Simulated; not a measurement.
# TiSiB4: elastic constants, part 3 of 4

This session takes TiSiB4 and sets out to find the equilibrium cell, relax to small forces and stress and get the elastic tensor.

DFT PBEsol, scalar-relativistic, plane waves, PAW. Earlier steps stand in the parts before. The cell was made up by rule, so the compound may not exist in this form.

### 5 A stricter relaxation, with the smearing for a metal

Response runs need a geometry at rest under their own mesh and occupations; hence this stricter relaxation.

Input file input.yaml:

```yaml
crystal:
  lattice:
    - [2.98343666, 0.0, 0.0]
    - [-1.49171833, 2.5837319382, 0.0]
    - [0.0, 0.0, 6.8030374113]
  atoms:
    - { symbol: Ti, position: [0.0, 0.0, 0.0] }
    - { symbol: Si, position: [0.0, 0.0, 0.5] }
    - { symbol: B, position: [0.3333333333, 0.6666666667, 0.7600393852] }
    - { symbol: B, position: [0.3333333333, 0.6666666667, 0.2399606148] }
    - { symbol: B, position: [0.6666666667, 0.3333333333, 0.7600393852] }
    - { symbol: B, position: [0.6666666667, 0.3333333333, 0.2399606148] }
basis:
  ecutwfc: 420
kpoints:
  mp_grid: { grid: [15, 15, 6] }
hamiltonian:
  xc: pbesol
scf:
  occupations: { method: fermi_dirac, width: 0.15 }
output:
  forces: true
  stress: true
  eigenvalues: true
relax:
  adjacent_minimum: "off"
  f_tol: 0.001
  max_steps: 60
  cell: { stress_tol: 0.01 }
```

Run with:

```bash
$ dft run input.yaml --threads 1 --pin off --max-ram 1228MiB --backend cpu --events-out ev --progress --plain --runs-dir out
```

Output:

```text
Warning: RAYON_NUM_THREADS=1 ignored (pool sized by the plan → 1); use --threads N
Engine: dft, aarch64-unknown-linux-gnu
Pseudopotentials: kind: paw
Pseudopotential: Ti, paw, valence charge 12, recommended cutoff 420 eV (normal), Ti.paw
Pseudopotential: Si, paw, valence charge 4, recommended cutoff 420 eV (normal), Si.paw
Pseudopotential: B, paw, valence charge 3, recommended cutoff 420 eV (normal), B.paw
Functional definition: PBEsol
  exchange = pbesol_x
  correlation = pbesol_c
Crystal: 6 atoms, lattice volume = 52.441 Å³
Basis set: ecut = 420 eV, 1007 PW (Γ), exchange–correlation on 40×40×96 points (8 copies of the dense FFT grid, shifted against one another)
Bands: 20, of which v1, the nominal top of the filled ones, is band 14 counted from 1 (13 counted from 0)
Symmetry: 24 space group operations
Space group: P6/mmm (ITA 191), of the structure as read, at distance tolerance 3.7e-5 Å
k-points: 108 of 1350
Non-local potential: Ti, projectors of the file, l = 0: 3, l = 1: 2, l = 2: 3, l = 3: 1
Non-local potential: Si, projectors of the file, l = 0: 2, l = 1: 2, l = 2: 2
Non-local potential: B, projectors of the file, l = 0: 2, l = 1: 2, l = 2: 1
PAW form: soft (Blöchl's): semilocal exchange-correlation on the pseudo side does not see the compensation charge
PAW frozen core: Ti, regenerated for the run's functional, and the local potential with it (the file was generated under x = pbe(κ = 0.804, μ = 0.2195149727645171), c = pbe(β = 0.06672455060314922))
PAW frozen core: Si, regenerated for the run's functional, and the local potential with it (the file was generated under x = pbe(κ = 0.804, μ = 0.2195149727645171), c = pbe(β = 0.06672455060314922))
PAW frozen core: B, regenerated for the run's functional, and the local potential with it (the file was generated under x = pbe(κ = 0.804, μ = 0.2195149727645171), c = pbe(β = 0.06672455060314922))
PAW one-centre angular grid: Ti, 590 points (default); XC on 64 Gauss nodes
PAW one-centre angular grid: Si, 110 points (default); XC on 64 Gauss nodes
PAW one-centre angular grid: B, 110 points (default); XC on 64 Gauss nodes
Initial density: superposition of atomic densities (neutral atoms: chi_scale 0, normalization atom), corrected by the library's trained network
Initial wavefunctions: pseudopotential atomic-orbital guess
Functional: x = pbesol(κ = 0.804, μ = 0.12345679012345678), c = pbesol(β = 0.046)
SCF iter   1: F=—  HF=-3707.786695 eV  |F-HF|=—  |Δ(HF+E_count)|=         —  Δρ=6.15e-3  dr2=3.78e-2  ethr=1.77e-3  ⟨swp⟩=5.1  Hψ=10850  notcnv=0
preconditioner: auto → Kerker (q_TF=auto, 2.457 Å⁻¹)  [metal: Δε(μ)=0.106 eV  Ē_g=8.575 eV  σ=0.150 eV  W_gap=0.17  n_scr=10 (ndim 8)  ℏωp=22.9 eV  f_vac=0.000  D(μ)=0.78/eV (n_scr^D=2)]
SCF iter   2: F=—  HF=-3707.780598 eV  |F-HF|=—  |Δ(HF+E_count)|=   6.10e-3  Δρ=3.52e-3  dr2=1.44e-2  ethr=1.35e-4  ⟨swp⟩=1.0  Hψ=3024  notcnv=0
SCF iter   3: F=—  HF=-3707.777595 eV  |F-HF|=—  |Δ(HF+E_count)|=   3.00e-3  Δρ=3.95e-4  dr2=2.21e-4  ethr=5.15e-5  ⟨swp⟩=2.5  Hψ=3208  notcnv=0
SCF iter   4: F=—  HF=-3707.777562 eV  |F-HF|=—  |Δ(HF+E_count)|=   3.25e-5  Δρ=7.90e-5  dr2=4.46e-6  ethr=7.90e-7  ⟨swp⟩=1.7  Hψ=2430  notcnv=0
SCF iter   5: F=—  HF=-3707.777533 eV  |F-HF|=—  |Δ(HF+E_count)|=   2.91e-5  Δρ=1.81e-5  dr2=5.86e-7  ethr=1.59e-8  ⟨swp⟩=2.8  Hψ=3452  notcnv=0
SCF iter   6: F=-3707.777533 eV  HF=-3707.777533 eV  |F-HF|=4.94e-9  |Δ(HF+E_count)|=   1.16e-7  Δρ=3.25e-6  dr2=7.64e-9  ethr=3.57e-10  ⟨swp⟩=5.1  Hψ=8343  notcnv=0
SCF 1 converged in 6 iterations: F = -3707.777533 eV  dr2 = 7.64e-9
relax step   1: F+E_penalty+E_count = -3707.77753294 eV  Δ(F+E_penalty+E_count) = +0.000e0 eV  max|allowed force component| = 1.138e-2 eV/Å  Δτ_max = 0.0000 Å  P = +0.078 GPa  Ω = 52.441 Å³  (6 SCF iters, dr2 threshold 1.00e-7 eV, accepted)
Crystal: 6 atoms, lattice volume = 52.420 Å³
Initial density: handed on by an earlier stage of this run
Initial wavefunctions: those handed on with the density
iter 1 solved again at ethr=1.22e-7 eV; its pass at ethr=3.10e-3 eV (dr2=3.42e-5 eV) is discarded
SCF iter   1: F=—  HF=-3707.777772 eV  |F-HF|=—  |Δ(HF+E_count)|=         —  Δρ=3.02e-4  dr2=3.85e-5  ethr=1.22e-7  ⟨swp⟩=2.3  Hψ=11631  notcnv=0
preconditioner: auto → Kerker (q_TF=auto, 2.458 Å⁻¹)  [metal: Δε(μ)=0.095 eV  Ē_g=8.608 eV  σ=0.150 eV  W_gap=0.15  n_scr=10 (ndim 8)  ℏωp=22.9 eV  f_vac=0.000  D(μ)=0.80/eV (n_scr^D=2)]
SCF iter   2: F=—  HF=-3707.777741 eV  |F-HF|=—  |Δ(HF+E_count)|=   3.17e-5  Δρ=1.65e-4  dr2=1.12e-5  ethr=1.22e-7  ⟨swp⟩=1.0  Hψ=2160  notcnv=0
iter 3 did not close the SCF: its close was put off for the readings that it lacked (scf_convergence_deferred on its scf_iter line)
SCF iter   3: F=-3707.777738 eV  HF=-3707.777738 eV  |F-HF|=7.10e-8  |Δ(HF+E_count)|=   2.92e-6  Δρ=1.58e-5  dr2=1.33e-7  ethr=4.01e-8  ⟨swp⟩=2.5  Hψ=3107  notcnv=0
iter 4 did not close the SCF: its close was put off for the readings that it lacked (scf_convergence_deferred on its scf_iter line)
SCF iter   4: F=-3707.777738 eV  HF=-3707.777738 eV  |F-HF|=1.01e-8  |Δ(HF+E_count)|=   3.73e-8  Δρ=3.80e-6  dr2=1.32e-8  ethr=4.76e-10  ⟨swp⟩=2.2  Hψ=3037  notcnv=0
iter 5 did not close the SCF: its close was put off for the readings that it lacked (scf_convergence_deferred on its scf_iter line)
SCF iter   5: F=-3707.777738 eV  HF=-3707.777738 eV  |F-HF|=2.41e-10  |Δ(HF+E_count)|=   1.44e-9  Δρ=5.59e-7  dr2=3.18e-10  ethr=4.72e-11  ⟨swp⟩=1.6  Hψ=2515  notcnv=0
SCF iter   6: F=-3707.777738 eV  HF=-3707.777738 eV  |F-HF|=8.19e-12  |Δ(HF+E_count)|=  8.55e-11  Δρ=1.24e-7  dr2=1.11e-11  ethr=1.13e-12  ⟨swp⟩=1.5  Hψ=6646  notcnv=0
SCF 2 converged in 6 iterations: F = -3707.777738 eV  dr2 = 1.11e-11
relax step   2: F+E_penalty+E_count = -3707.77773772 eV  Δ(F+E_penalty+E_count) = -2.048e-4 eV  max|allowed force component| = 8.324e-3 eV/Å  Δτ_max = 0.0013 Å  P = -0.002 GPa  Ω = 52.420 Å³  energy of the carried Pulay correction = +2.716e-5 eV  (6 SCF iters, dr2 threshold 4.98e-7 eV, accepted)
Crystal: 6 atoms, lattice volume = 52.422 Å³
iter 1 solved again at ethr=1.20e-7 eV; its pass at ethr=3.10e-3 eV (dr2=3.35e-5 eV) is discarded
SCF iter   1: F=—  HF=-3707.777792 eV  |F-HF|=—  |Δ(HF+E_count)|=         —  Δρ=1.32e-4  dr2=3.36e-5  ethr=1.20e-7  ⟨swp⟩=1.3  Hψ=9879  notcnv=0
preconditioner: auto → Kerker (q_TF=auto, 2.458 Å⁻¹)  [metal: Δε(μ)=0.095 eV  Ē_g=8.609 eV  σ=0.150 eV  W_gap=0.16  n_scr=10 (ndim 8)  ℏωp=22.9 eV  f_vac=0.000  D(μ)=0.80/eV (n_scr^D=2)]
SCF iter   2: F=—  HF=-3707.777763 eV  |F-HF|=—  |Δ(HF+E_count)|=   2.81e-5  Δρ=7.44e-5  dr2=1.21e-5  ethr=1.20e-7  ⟨swp⟩=1.0  Hψ=2160  notcnv=0
iter 3 did not close the SCF: its close was put off for the readings that it lacked (scf_convergence_deferred on its scf_iter line)
SCF iter   3: F=-3707.777762 eV  HF=-3707.777762 eV  |F-HF|=4.05e-8  |Δ(HF+E_count)|=   1.67e-6  Δρ=6.45e-6  dr2=5.27e-8  ethr=4.31e-8  ⟨swp⟩=1.4  Hψ=2231  notcnv=0
iter 4 did not close the SCF: its close was put off for the readings that it lacked (scf_convergence_deferred on its scf_iter line)
SCF iter   4: F=-3707.777762 eV  HF=-3707.777762 eV  |F-HF|=1.47e-9  |Δ(HF+E_count)|=   2.71e-9  Δρ=2.03e-6  dr2=2.29e-9  ethr=1.88e-10  ⟨swp⟩=2.2  Hψ=2951  notcnv=0
iter 5 did not close the SCF: its close was put off for the readings that it lacked (scf_convergence_deferred on its scf_iter line)
SCF iter   5: F=-3707.777762 eV  HF=-3707.777762 eV  |F-HF|=1.04e-10  |Δ(HF+E_count)|=  6.37e-10  Δρ=3.19e-7  dr2=1.28e-10  ethr=8.18e-12  ⟨swp⟩=2.4  Hψ=3264  notcnv=0
SCF iter   6: F=-3707.777762 eV  HF=-3707.777762 eV  |F-HF|=9.09e-13  |Δ(HF+E_count)|=  1.32e-11  Δρ=5.50e-8  dr2=1.45e-12  ethr=1.00e-12  ⟨swp⟩=1.1  Hψ=5032  notcnv=0
SCF 3 converged in 6 iterations: F = -3707.777762 eV  dr2 = 1.45e-12
relax step   3: F+E_penalty+E_count = -3707.77776176 eV  Δ(F+E_penalty+E_count) = -2.404e-5 eV  max|allowed force component| = 5.078e-3 eV/Å  Δτ_max = 0.0005 Å  P = -0.010 GPa  Ω = 52.422 Å³  energy of the carried Pulay correction = +2.506e-5 eV  (6 SCF iters, dr2 threshold 7.27e-8 eV, accepted)
[... 11 lines left out ...]
relax step   4: F+E_penalty+E_count = -3707.77777862 eV  Δ(F+E_penalty+E_count) = -1.686e-5 eV  max|allowed force component| = 9.370e-4 eV/Å  Δτ_max = 0.0008 Å  P = -0.019 GPa  Ω = 52.416 Å³  energy of the carried Pulay correction = +3.175e-5 eV  (6 SCF iters, dr2 threshold 2.09e-9 eV, accepted)
[... 12 lines left out ...]
relax step   5: F+E_penalty+E_count = -3707.77779688 eV  Δ(F+E_penalty+E_count) = -1.826e-5 eV  max|allowed force component| = 2.123e-4 eV/Å  Δτ_max = 0.0003 Å  P = +0.016 GPa  Ω = 52.403 Å³  energy of the carried Pulay correction = +4.902e-5 eV  (6 SCF iters, dr2 threshold 2.35e-9 eV, accepted)
[... 16 lines left out ...]
relax step   6: F+E_penalty+E_count = -3707.77779139 eV  Δ(F+E_penalty+E_count) = +5.488e-6 eV  max|allowed force component| = 1.432e-6 eV/Å  Δτ_max = 0.0000 Å  P = +0.000 GPa  Ω = 52.408 Å³  energy of the carried Pulay correction = +4.332e-5 eV  (8 SCF iters, dr2 threshold 7.86e-10 eV, accepted)
[... 16 lines left out ...]
relax step   7: F+E_penalty+E_count = -3707.77775217 eV  Δ(F+E_penalty+E_count) = +3.922e-5 eV  max|allowed force component| = 8.343e-6 eV/Å  Δτ_max = 0.0000 Å  P = -0.001 GPa  Ω = 52.408 Å³  stress off target by 2.09e-2 GPa  SCF on the basis re-selected at this cell (its energy is not comparable with the rows above)  (8 SCF iters)
[... 15 lines left out ...]
relax step   8: F+E_penalty+E_count = -3707.77775365 eV  Δ(F+E_penalty+E_count) = -1.476e-6 eV  max|allowed force component| = 1.051e-6 eV/Å  Δτ_max = 0.0000 Å  P = -0.000 GPa  Ω = 52.406 Å³  energy of the carried Pulay correction = +1.254e-6 eV  (7 SCF iters, dr2 threshold 1.09e-9 eV, accepted)
iter 1 solved again at ethr=1.29e-7 eV; its pass at ethr=3.10e-3 eV (dr2=3.61e-5 eV) is discarded
SCF iter   1: F=—  HF=-3707.777778 eV  |F-HF|=—  |Δ(HF+E_count)|=         —  Δρ=4.76e-7  dr2=5.36e-11  ethr=1.29e-7  ⟨swp⟩=2.6  Hψ=15801  notcnv=0
eigensolver tolerance schedule: the retry pair's looser diagonalisation over-reported the residual by 673078.30 of it (diagonalisation noise at an unbounded share of the residual, at the tolerance the schedule requests for it); recorded, not acted on — ethr = c·dr2/N_el stays at c = 1.0e-1
SCF iter   2: F=—  HF=-3707.777753 eV  |F-HF|=—  |Δ(HF+E_count)|=   2.54e-5  Δρ=2.11e-7  dr2=8.23e-12  ethr=1.00e-12  ⟨swp⟩=3.5  Hψ=5069  notcnv=0
SCF iter   3: F=—  HF=-3707.777753 eV  |F-HF|=—  |Δ(HF+E_count)|=  3.18e-12  Δρ=1.47e-7  dr2=4.22e-12  ethr=1.00e-12  ⟨swp⟩=1.0  Hψ=2160  notcnv=0
iter 4 did not close the SCF: its close was put off for the readings that it lacked (scf_convergence_deferred on its scf_iter line)
SCF iter   4: F=-3707.777753 eV  HF=-3707.777753 eV  |F-HF|=9.09e-13  |Δ(HF+E_count)|=  9.09e-13  Δρ=6.31e-8  dr2=9.33e-13  ethr=1.00e-12  ⟨swp⟩=1.0  Hψ=2160  notcnv=0
iter 5 did not close the SCF: its close was put off for the readings that it lacked (scf_convergence_deferred on its scf_iter line)
SCF iter   5: F=-3707.777753 eV  HF=-3707.777753 eV  |F-HF|=9.09e-13  |Δ(HF+E_count)|=    0.00e0  Δρ=3.82e-8  dr2=3.50e-13  ethr=1.00e-12  ⟨swp⟩=1.0  Hψ=2160  notcnv=0
iter 6 did not close the SCF: its close was put off for the readings that it lacked (scf_convergence_deferred on its scf_iter line)
SCF iter   6: F=-3707.777753 eV  HF=-3707.777753 eV  |F-HF|=9.09e-13  |Δ(HF+E_count)|=  9.09e-13  Δρ=2.34e-8  dr2=1.28e-13  ethr=1.00e-12  ⟨swp⟩=1.0  Hψ=2160  notcnv=0
iter 7 did not close the SCF: its close was put off for the readings that it lacked (scf_convergence_deferred on its scf_iter line)
SCF iter   7: F=-3707.777753 eV  HF=-3707.777753 eV  |F-HF|=9.09e-13  |Δ(HF+E_count)|=  9.09e-13  Δρ=9.00e-9  dr2=1.87e-14  ethr=1.00e-12  ⟨swp⟩=1.0  Hψ=2160  notcnv=0
SCF iter   8: F=-3707.777753 eV  HF=-3707.777753 eV  |F-HF|=1.36e-12  |Δ(HF+E_count)|=  4.55e-13  Δρ=2.40e-9  dr2=1.31e-15  ethr=1.00e-12  ⟨swp⟩=2.6  Hψ=6935  notcnv=0
SCF 9 converged in 8 iterations: F = -3707.777753 eV  dr2 = 1.31e-15
relax step   9: F+E_penalty+E_count = -3707.77775281 eV  Δ(F+E_penalty+E_count) = +8.371e-7 eV  max|allowed force component| = 1.503e-6 eV/Å  Δτ_max = 0.0000 Å  P = -0.000 GPa  Ω = 52.406 Å³  stress off target by 3.34e-4 GPa  SCF on the basis re-selected at this cell (its energy is not comparable with the rows above)  (8 SCF iters)
basis re-selected at this cell: Δ(F+E_penalty+E_count) = +8.371e-7 eV, ΔP = -0.000 GPa vs the last step (what re-selecting the basis moved, of the pressure what is left beyond the Pulay correction that the steps carried, after the strain that the cell walked since its last selection, with what the two solves' SCF thresholds leave and, on support functions, any second-order correction that the steps lacked; it is no measure of the basis error at this ecutwfc). This SCF's stress stands 3.34e-4 GPa from its target on what of the cell is left free (relax.cell.stress_tol is 1.00e-2 GPa) and its largest allowed force component is 1.50e-6 eV/Å (relax.f_tol is 1.00e-3 eV/Å): within both
SCF converged after 8 iterations
Free energy (F): -3707.777753 eV
Harris-Foulkes:  -3707.777753 eV  (|F-HF|=1.36e-12)
Internal energy: -3707.715760 eV  (E = F + TS)
E sigma→0 (E₀):  -3707.746756 eV
Entropy (-TS):   -0.061993 eV (-10.332 meV/atom)
Fermi energy:    13.196314 eV
--- Per-component energies (eV) ---
  E_band       = -57.561244
  E_kinetic    = 516.720064
  E_local      = -1313.649041  (includes V_loc(G=0)·N_el)
  E_nonlocal   = 79.241507
  E_hartree    = 585.466795
  E_xc         = -284.909482
  E_vxc        = -327.994480  (∫ρ·V_xc dr)
  E_paw        = -1822.319445  (= ΣΔE_a)
  E_vpaw       = -182.812964  (= ΣTr[D̂ρ^β])
  E_aug_tail   = 0.000082  (compensation charges beyond the density's cutoff)
  E_ewald      = -1468.496029
  E_core_change = 0.229789  (= ΣΔE_core)
  E_smearing   = -0.061993  (= −TS)
  E_closure    = -0.000000  (closes the sum)
  Σ components = -3707.777753   (vs F -3707.777753, Δ=0.00e0)
--- Forces (eV/Å), atoms counted from 1 ---
  atom   1  Ti     0.00000000    -0.00000000     0.00000000
  atom   2  Si     0.00000000    -0.00000000     0.00000000
  atom   3  B      0.00000000     0.00000000     0.00000150
  atom   4  B      0.00000000     0.00000000    -0.00000150
  atom   5  B      0.00000000    -0.00000000     0.00000150
  atom   6  B     -0.00000000    -0.00000000    -0.00000150
  max |Σ_I F_I| component: 7.40e-17 eV/Å
--- Stress (GPa, compression-positive) ---
        0.000028      -0.000000      -0.000000
       -0.000000       0.000028      -0.000000
       -0.000000      -0.000000      -0.000334
  P = ⅓ Tr σ = -0.0001 GPa (-0.001 kbar)
--- Band table (eV; the first three rows and the last of 108) ---
  k-point 0: bands = ["-43.2712", "-19.8138", "-19.4194", "-19.4194", "-1.9079", "0.4330", "3.2331", "8.8053", "10.7875", "11.3629", "11.3629", "12.8526", "12.8526", "14.0926", "14.0926", "15.4533", "15.4533", "15.9099", "17.1133", "17.1133"]
  k-point 1: bands = ["-43.2712", "-19.8139", "-19.4194", "-19.4194", "-1.8515", "0.2248", "3.5854", "8.0890", "11.3863", "11.3863", "11.4737", "12.7921", "12.7921", "14.0699", "14.0699", "15.5127", "15.5127", "15.8323", "17.2731", "17.2731"]
  k-point 2: bands = ["-43.2712", "-19.8139", "-19.4194", "-19.4194", "-1.7149", "-0.1532", "4.4048", "6.9103", "11.4381", "11.4381", "12.4870", "12.6712", "12.6712", "14.0269", "14.0269", "15.6114", "15.6277", "15.6277", "17.7060", "17.7060"]
  k-point 107: bands = ["-43.1959", "-19.7429", "-19.7429", "-19.7035", "4.1498", "4.1498", "4.5986", "5.1781", "5.1781", "5.5149", "9.2359", "9.2359", "11.2095", "11.2095", "11.6964", "15.5200", "16.8477", "16.8643", "16.8643", "16.9488"]
--- Relaxed structure (7 steps of the walk, 7 accepted, 2 SCFs on fresh bases) ---
  F+E_penalty+E_count = -3707.77775281 eV   max|allowed force component| = 1.503e-6 eV/Å   (the final SCF, on the basis selected at the relaxed cell)
  cell:  # Å, volume = 52.4064 Å³
    - [2.9846856170622984, 0.0, 0.0]
    - [-1.4923428085311492, 2.5848135666859835, 0.0]
    - [0.0, 0.0, 6.7929200200253925]
  atoms:
    - { symbol: Ti, position: [1.566699841066992e-36, -4.52937827719764e-37, -5.3123436240632745e-21] }
    - { symbol: Si, position: [-3.518794691220063e-35, 2.5558634564186625e-35, 0.5000000000000001] }
    - { symbol: B, position: [0.33333333333333337, 0.6666666666666667, 0.759618074282795] }
    - { symbol: B, position: [0.33333333333333337, 0.6666666666666667, 0.24038192571720501] }
    - { symbol: B, position: [0.6666666666666666, 0.33333333333333337, 0.759618074282795] }
    - { symbol: B, position: [0.6666666666666666, 0.33333333333333337, 0.24038192571720501] }
```

Wall time 2 min (1 thread of Arm Neoverse N1, shared host); peak memory 0.4 GiB.

The steps of the relaxation:

```csv
step,energy from step 1 (eV/cell),largest force component (eV/Å),pressure (GPa),volume (Å³)
1,0.0000,0.0114,0.08,52.44
2,-0.0002,0.0083,0.00,52.42
3,-0.0002,0.0051,-0.01,52.42
4,-0.0002,0.0009,-0.02,52.42
5,-0.0003,0.0002,0.02,52.40
6,-0.0003,0.0000,0.00,52.41
7,-0.0002,0.0000,0.00,52.41
8,-0.0002,0.0000,0.00,52.41
9,-0.0002,0.0000,0.00,52.41
```

Step 1 is the start. Steps 7, 9 each repeat the geometry before them on a plane-wave basis chosen anew, so the energy can jump there without any move.

|  | before | after | change |
| --- | --- | --- | --- |
| a (Å) | 2.983 | 2.985 | 0.0 % |
| b (Å) | 2.983 | 2.985 | 0.0 % |
| c (Å) | 6.803 | 6.793 | -0.1 % |
| volume (Å³/atom) | 8.74 | 8.73 | -0.1 % |
| shortest distance (Å) | 1.722 | 1.723 | 0.0 % |
| space group (0.01 Å) | P6/mmm | P6/mmm | same |

Forces and stress were held to the start's 24 operations: a distortion of lower symmetry was not tested.

### 6 A further run, with the input changed

Input file input.yaml:

```yaml
crystal:
  lattice:
    - [2.9846856171, 0.0, 0.0]
    - [-1.4923428085, 2.5848135667, 0.0]
    - [0.0, 0.0, 6.79292002]
  atoms:
    - { symbol: Ti, position: [0.0, 0.0, 0.0] }
    - { symbol: Si, position: [0.0, 0.0, 0.5] }
    - { symbol: B, position: [0.3333333333, 0.6666666667, 0.7596180743] }
    - { symbol: B, position: [0.3333333333, 0.6666666667, 0.2403819257] }
    - { symbol: B, position: [0.6666666667, 0.3333333333, 0.7596180743] }
    - { symbol: B, position: [0.6666666667, 0.3333333333, 0.2403819257] }
basis:
  ecutwfc: 420
kpoints:
  mp_grids: { grid: [15, 15, 6] }
hamiltonian:
  xc: pbesol
scf:
  occupations: { method: fermi_dirac, width: 0.15 }
  max_iter: 60
output:
  forces: true
  eigenvalues: true
  stress: true
```

Run with:

```bash
$ dft run input.yaml --threads 1 --pin off --max-ram 1228MiB --backend cpu --events-out ev --progress --plain --runs-dir out
```

Output:

```text
Error: YAML parse error: error: line 16 column 3: unknown field `mp_grids`, expected one of mp_grid, list, band_path, initial_grid, further_shifts
  --> <input>:16:3
   |
14 |   ecutwfc: 420
15 | kpoints:
16 |   mp_grids: { grid: [15, 15, 6] }
   |   ^ unknown field `mp_grids`, expected one of mp_grid, list, band_path, initial_grid, further_shifts
17 | hamiltonian:
18 |   xc: pbesol
   |
```

Run time: 0.05 s. Hardware: 1 thread of Arm Neoverse N1, shared host; peak memory 0.02 GiB.

### 7 Why it ended so

Nothing was computed: the input was turned down at the start. It says: «line 16 column 3: unknown field `mp_grids`, expected one of mp_grid, list, band_path, initial_grid, further_shifts»

In the input, kpoints.mp_grids.grid is [15, 15, 6]; kpoints.mp_grid.grid is missing. The parser met a name that isn't among its keywords: a slip in spelling.

Remedy: spell the key as the program lists it.

[end of part 3 of 4]
